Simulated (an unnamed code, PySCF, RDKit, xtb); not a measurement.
**C3H11AlN+: from the formula to a structure**

Only the formula C3H11AlN+ is given (charge +1). Aim: find the structure of lowest free energy at 200 K, then its properties.

Plan: many cheap relaxations first (GFN2-xTB), then density-functional screening, relaxation at B3LYP/6-31G*, vibrations and a final energy. The numbers are computed, not measured.

5 further runs of the same task are left out: 5 set aside as unsound or not needed.

## (1) Possible bonding patterns

All bonding patterns within simple valence rules are listed by program: one Lewis structure each, at most two rings and one unusual centre or charged pair. O–O, O–halogen and N–halogen bonds and N–N–N chains are not drawn. That gives 26 candidates.

c041 [CH3][AlH][CH2]C[NH3+]; c061 C[N+](C)(C)[AlH2]; c077 C[C@H]([NH3+])[CH2][AlH2]; c164 C[CH2][AlH][NH2+]C; c262 [CH3][AlH][C@H](C)[NH3+]; c332 C[C](C)([NH3+])[AlH2]; c333 [CH3][AlH][NH+](C)C; c346 [CH2+][Al-]([CH3])([CH3])[NH3+]; c395 C[C@H]([AlH2])C[NH3+]; c425 C[CH2][Al]([CH3])[NH3+]; c434 C[CH2][AlH][CH2][NH3+]; c466 C[CH](C)[AlH][NH3+]; c538 [NH3+]CC[CH2][AlH2]; c565 C[NH2+][CH2][AlH][CH3]; c567 CC[CH2][AlH][NH3+]; c586 CCC[NH2+][AlH2]; c703 CC[NH2+][CH2][AlH2]; c712 CC[NH2+][AlH][CH3]; c773 C[NH2+][C@H](C)[AlH2]; c803 [CH3][Al]([CH3])[CH2][NH3+]; c872 CC(C)[NH2+][AlH2]; c885 C[NH2+][Al]([CH3])[CH3]; c898 C[NH2+]C[CH2][AlH2]; c899 CC[C@H]([NH3+])[AlH2]; c956 C[NH+](C)[CH2][AlH2]; c957 CC[N@H+](C)[AlH2].

Candidates are built by distance geometry, with a force field where one applies, in up to four conformers (letters a to d).

Q: Predict the outcome of this search (final energies at CCSD(T)/def2-SVP + MP2/def2-TZVPP - MP2/def2-SVP).

| quantity | value |
| --- | --- |
| lowest structure found | C[NH2+][Al]([CH3])[CH3], singlet, Cs |
| next finalist | CC[NH2+][AlH][CH3], singlet, 9.9 kcal/mol higher in G |
| share at equilibrium, among the finalists | 100.0 % |
| harmonic wavenumbers, lowest and highest (B3LYP/6-31G*) | 26 and 3492 cm⁻¹ |
| rotational constants, same geometry | 0.1284, 0.0873, 0.05858 cm⁻¹ |
| HOMO energy (PBE0/def2-SVPD) | -12.56 eV |
| LUMO energy (PBE0/def2-SVPD) | -5.38 eV |
| HOMO–LUMO gap (PBE0/def2-SVPD) | 7.18 eV |
| lowest excitation (TD-CAM-B3LYP/def2-SVPD) | 5.73 eV (f = 0.000) |
| strongest of the states computed, same level | 7.18 eV (f = 0.158) |
| lowest triplet excitation, same level, Tamm-Dancoff | 5.38 eV |
| vertical ionisation energy | 14.64 eV |
| vertical recombination energy (electron added) | 3.86 eV |
| vertical triplet less singlet | +5.26 eV |

The search ends on `C[NH2+][Al]([CH3])[CH3]`. The margin of 9.9 kcal/mol over the next finalist is beyond the usual error of the last level; it says nothing of structures that weren't ranked. HF/STO-3G, r2SCAN-D4/def2-SVP, B3LYP/6-31G*, HF/def2-SVP and MP2/def2-SVP already put its bonding pattern lowest among the structures in one piece; GFN2-xTB favours the singlet CC(C)[NH2+][AlH2] (c872c, not a finalist). 15 minima inside the window were never screened. The search is not exhaustive (a finite list of starts, one conformer a finalist), so a lower isomer can't be ruled out. Patterns outside the rules of the enumeration were met only by chance.

One program was a development build of the unnamed code.
